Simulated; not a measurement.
**Dipole-allowed lines with 68 electrons: Pa²³⁺**

The task here is to estimate one member of a computed series from the others.

Method: scalar-relativistic Kohn-Sham, LDA (Slater exchange, Perdew-Wang correlation), spin-polarised, spherical densities, finite nucleus. Code: a radial shooting solver on a logarithmic mesh, Libxc functionals.

2 further runs of the same task are left out: 2 set aside as unsound or not needed.

### Starting point

```
species : Pa²³⁺ ([Xe] 4f14)
```

The first run:

Input:

```text
Z 91
configuration [Xe] 4f14 6s0 5d0 6p0 5f0
relativity scalar-relativistic
functional lda,pw
spin polarised
nucleus finite rms 5.6995 fm
c 137.035999084
response adiabatic LDA kernel, real frequencies
```

Started as:

```console
> python run_ks.py task.json out
```

All runs below come from this command, one after another.

Steps of the session up to this table: Pa²³⁺, [Xe] 4f14.

One of the session's tables, all rows but one given; the rest of the session is left out.

It belongs to the step «Pa²³⁺, [Xe] 4f14». Sizes of the orbitals, from the radial functions (bohr):

```
level     <r>  outermost maximum (interpolated)  90 % within  nodes
   4d  0.3606                             0.332        0.533      1
   4f  0.3544                             0.288        0.547      0
   5s  0.6477                             0.630        0.905      4
   5p       ?                                 ?            ?      ?
   5d  0.7745                             0.750         1.10      2
   6s   1.115                              1.14         1.54      5
   5f  0.8611                             0.826         1.24      1
   6p   1.209                              1.24         1.67      4
```

Q: Estimate the row for 5p from the others.

As computed: <r>: 0.7073; outermost maximum (interpolated): 0.688; 90 % within: 0.992; nodes: 3. In the column «<r>» it lies between 5s (0.6477) and 5d (0.7745).

Cost: 3 timed runs behind this took 18 to 24 s of wall time each, on one thread (processor not recorded).
